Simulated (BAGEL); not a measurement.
# PBE0/cc-pVDZ (density fitting with qzvpp-jkfit) run of CH5AlClN (SMILES C[NH][AlH][Cl])

What is the energy change on altering one bond length of CH5AlClN at PBE0/cc-pVDZ (density fitting with qzvpp-jkfit)? 

Program for the calculation: BAGEL 1.2.2.

### 1 The system as given

CH5AlClN: 9 atoms, total charge 0, spin state singlet. SMILES: `C[NH][AlH][Cl]`. Geometry: relaxed at PBE0-D4/def2-TZVP.

Bond lengths: C1–N2 1.449 Å, N2–Al3 1.758 Å, Al3–Cl4 2.100 Å, C1–H5 1.096 Å, C1–H6 1.096 Å, C1–H7 1.092 Å, N2–H8 1.010 Å, Al3–H9 1.571 Å. Some angles: C1–N2–Al3 129.6°, N2–Al3–Cl4 117.6°, C1–N2–H8 112.1°, Al3–N2–H8 118.3°, N2–C1–H5 112.1°, N2–C1–H6 112.1°, N2–C1–H7 109.8°, N2–Al3–H9 121.4°, Cl4–Al3–H9 121.0°, H5–C1–H6 107.8°.

### 2 A single-point energy at PBE0/cc-pVDZ (density fitting with qzvpp-jkfit)

Input file calc.json:

```json
{ "bagel" : [

{
  "title" : "molecule",
  "basis" : "cc-pvdz.json",
  "df_basis" : "qzvpp-jkfit",
  "angstrom" : "true",
  "geometry" : [
    { "atom" : "C", "xyz" : [       0.028900,       0.778500,      -1.025000 ] },
    { "atom" : "N", "xyz" : [       0.123600,      -0.496400,      -0.343900 ] },
    { "atom" : "Al", "xyz" : [      -0.042100,      -0.867100,       1.366100 ] },
    { "atom" : "Cl", "xyz" : [      -0.436800,       0.728800,       2.673300 ] },
    { "atom" : "H", "xyz" : [       0.959000,       1.039800,      -1.542200 ] },
    { "atom" : "H", "xyz" : [      -0.780900,       0.792500,      -1.763200 ] },
    { "atom" : "H", "xyz" : [      -0.175600,       1.570200,      -0.301800 ] },
    { "atom" : "H", "xyz" : [       0.313300,      -1.255600,      -0.982100 ] },
    { "atom" : "H", "xyz" : [       0.099100,      -2.337000,       1.901900 ] }
  ]
},

{ "title" : "ks", "xc_func" : "pbe0" },

{ "title" : "print", "file" : "orbitals.molden", "orbitals" : "true" }

]}
```

The basis set cc-pVDZ is read from a file made from the Basis Set Exchange's data (not shown).

Command:

```bash
$ BAGEL_NUM_THREADS=1 BAGEL calc.json > calc.out
```

What it wrote:

```text
* using 1 threads per process

  ===============================================================
  ===============================================================

  *** Geometry ***

  { "atom" : "C", "xyz" : [      0.054613,      1.471152,     -1.936969 ] },
  { "atom" : "N", "xyz" : [      0.233570,     -0.938060,     -0.649877 ] },
  { "atom" : "Al", "xyz" : [     -0.079557,     -1.638582,      2.581555 ] },
  { "atom" : "Cl", "xyz" : [     -0.825432,      1.377232,      5.051805 ] },
  { "atom" : "H", "xyz" : [      1.812247,      1.964937,     -2.914336 ] },
  { "atom" : "H", "xyz" : [     -1.475687,      1.497608,     -3.331965 ] },
  { "atom" : "H", "xyz" : [     -0.331836,      2.967248,     -0.570319 ] },
  { "atom" : "H", "xyz" : [      0.592051,     -2.372740,     -1.855900 ] },
  { "atom" : "H", "xyz" : [      0.187272,     -4.416290,      3.594070 ] },

  Number of auxiliary basis functions:      498

  Since a DF basis is specified, we compute 2- and 3-index integrals:
    o Being stored without compression. Storage requirement is 0.032 GB

  Number of basis functions:       89
  Number of electrons      :       48

    * METHOD: MOLECULE                             0.26

  *** Kohn-Sham DFT ***

    * Removing 16549 points whose weight is below 1.00e-10
    * Grid points: 117605

  === Nuclear Repulsion ===
   194.6379180960

       - DIIS with orbital gradients will be used.

  === KS iteration (pbe0 / cc-pvdz.json) ===
      0       -762.13041472          0.08318166           0.45
      1       -731.66529560          0.19650717           0.49
      2       -737.14669158          0.09488705           0.41
      3       -750.65408718          0.15394834           0.43
      4       -774.14675350          0.08447365           0.41
      5       -793.81300895          0.06616746           0.41
      6       -798.10623941          0.01154000           0.44
      7       -798.07617014          0.01124870           0.43
      8       -798.19205930          0.00423588           0.41
      9       -798.19963921          0.00286590           0.42
     10       -798.20824085          0.00094237           0.42
     11       -798.20894148          0.00009360           0.41
     12       -798.20894626          0.00003625           0.41
     13       -798.20894685          0.00001113           0.41
     14       -798.20894692          0.00000342           0.41
     15       -798.20894693          0.00000108           0.42
     16       -798.20894693          0.00000030           0.42
     17       -798.20894693          0.00000008           0.41
     18       -798.20894693          0.00000003           0.41
     19       -798.20894693          0.00000001           0.42
     20       -798.20894693          0.00000000           0.42
    * SCF iteration converged.

    * Permanent dipole moment:
           (   -0.156583,     0.310239,     0.879325) a.u.

    * METHOD: KS                                   9.65

    * METHOD: PRINT                                0.01

  ===============================================================
```

Wall time 11 s (1 thread of Intel Xeon Platinum 8488C (Sapphire Rapids), shared host); peak memory 0.49 GiB.

### 3 The distorted shape at the same level

Input file input.json:

```json
{ "bagel": [

{
  "title": "molecule",
  "basis": "cc-pvdz.json",
  "df_basis": "qzvpp-jkfit",
  "angstrom": true,
  "geometry": [
    { "atom": "C", "xyz": [       0.502547,      -1.136608,      -2.593663 ] },
    { "atom": "N", "xyz": [       0.597247,      -2.411508,      -1.912563 ] },
    { "atom": "Al", "xyz": [       0.431547,      -2.782208,      -0.202563 ] },
    { "atom": "Cl", "xyz": [      -0.436800,       0.728800,       2.673300 ] },
    { "atom": "H", "xyz": [       1.432647,      -0.875308,      -3.110863 ] },
    { "atom": "H", "xyz": [      -0.307253,      -1.122608,      -3.331863 ] },
    { "atom": "H", "xyz": [       0.298047,      -0.344908,      -1.870463 ] },
    { "atom": "H", "xyz": [       0.786947,      -3.170708,      -2.550763 ] },
    { "atom": "H", "xyz": [       0.572747,      -4.252108,       0.333237 ] }
  ]
},

{
  "title": "ks",
  "xc_func": "pbe0",
  "charge": 0
},

{
  "title": "print",
  "file": "orbitals.molden",
  "orbitals": true
}

]}
```

The basis set cc-pVDZ is read from a file made from the Basis Set Exchange's data (not shown).

Command:

```bash
$ BAGEL_NUM_THREADS=1 BAGEL input.json > input.out
```

What it wrote:

```text
* using 1 threads per process

  ===============================================================
  ===============================================================

  *** Geometry ***

  { "atom" : "C", "xyz" : [      0.949676,     -2.147878,     -4.901313 ] },
  { "atom" : "N", "xyz" : [      1.128633,     -4.557090,     -3.614220 ] },
  { "atom" : "Al", "xyz" : [      0.815506,     -5.257611,     -0.382789 ] },
  { "atom" : "Cl", "xyz" : [     -0.825432,      1.377232,      5.051805 ] },
  { "atom" : "H", "xyz" : [      2.707310,     -1.654092,     -5.878679 ] },
  { "atom" : "H", "xyz" : [     -0.580624,     -2.121422,     -6.296309 ] },
  { "atom" : "H", "xyz" : [      0.563227,     -0.651782,     -3.534663 ] },
  { "atom" : "H", "xyz" : [      1.487114,     -5.991770,     -4.820243 ] },
  { "atom" : "H", "xyz" : [      1.082335,     -8.035320,      0.629727 ] },

  Number of auxiliary basis functions:      498

  Since a DF basis is specified, we compute 2- and 3-index integrals:
    o Being stored without compression. Storage requirement is 0.032 GB

  Number of basis functions:       89
  Number of electrons      :       48

    * METHOD: MOLECULE                             0.25

  *** Kohn-Sham DFT ***

    * Removing 14891 points whose weight is below 1.00e-10
    * Grid points: 119263

  === Nuclear Repulsion ===
   147.2490658106

       - DIIS with orbital gradients will be used.

  === KS iteration (pbe0 / cc-pvdz.json) ===
      0       -775.48803080          0.09317113           0.52
      1       -772.14048658          0.10941090           0.51
      2       -782.33770398          0.09908483           0.49
      3       -796.59500272          0.02941455           0.50
      4       -789.26930021          0.03814208           0.45
      5       -797.67696075          0.01915281           0.47
      6       -797.98204436          0.00822311           0.43
      7       -798.01511546          0.00541213           0.43
      8       -797.99087601          0.00582878           0.43
      9       -798.01407986          0.00351819           0.43
     10       -798.03165447          0.00022940           0.43
     11       -798.03164032          0.00022413           0.43
     12       -798.03171052          0.00005157           0.43
     13       -798.03171419          0.00002593           0.42
     14       -798.03171535          0.00000539           0.43
     15       -798.03171541          0.00000095           0.44
     16       -798.03171541          0.00000042           0.42
     17       -798.03171541          0.00000025           0.42
     18       -798.03171541          0.00000009           0.42
     19       -798.03171541          0.00000002           0.42
     20       -798.03171541          0.00000002           0.43
     21       -798.03171541          0.00000001           0.43
    * SCF iteration converged.

    * Permanent dipole moment:
           (   -0.820958,     2.861209,     3.230648) a.u.

    * METHOD: KS                                  10.59

    * METHOD: PRINT                                0.01

  ===============================================================
```

It took 11 s on 1 thread of Intel Xeon Platinum 8488C (Sapphire Rapids), shared host; peak memory 0.5 GiB.

### 4 Outcome

Level: PBE0/cc-pVDZ (density fitting with qzvpp-jkfit).

| quantity | value |
| --- | --- |
| first shape: total energy | -798.20895 Eh |
| first shape: dipole moment | 2.40 D |
| first shape: HOMO energy | -6.98 eV |
| first shape: LUMO energy | -0.39 eV |
| first shape: HOMO–LUMO gap | 6.59 eV |
| distorted shape: total energy | -798.03172 Eh |
| distorted shape: dipole moment | 11.17 D |
| distorted shape: HOMO energy | -6.11 eV |
| distorted shape: LUMO energy | -4.68 eV |
| distorted shape: HOMO–LUMO gap | 1.43 eV |
| energy change with the Al3–Cl4 bond stretched from 2.100 to 4.621 Å | 4.823 eV |

**Reading.** One bond (distorted shape) is far stretched, which a spin-restricted single reference describes badly; a broken-symmetry solution may lie lower. With the Al3–Cl4 bond stretched from 2.100 to 4.621 Å the energy rises by 4.82 eV (111 kcal/mol). The first shape isn't relaxed at this level, so the change isn't measured from a minimum. A restricted reference can't describe the breaking bond well at this length.
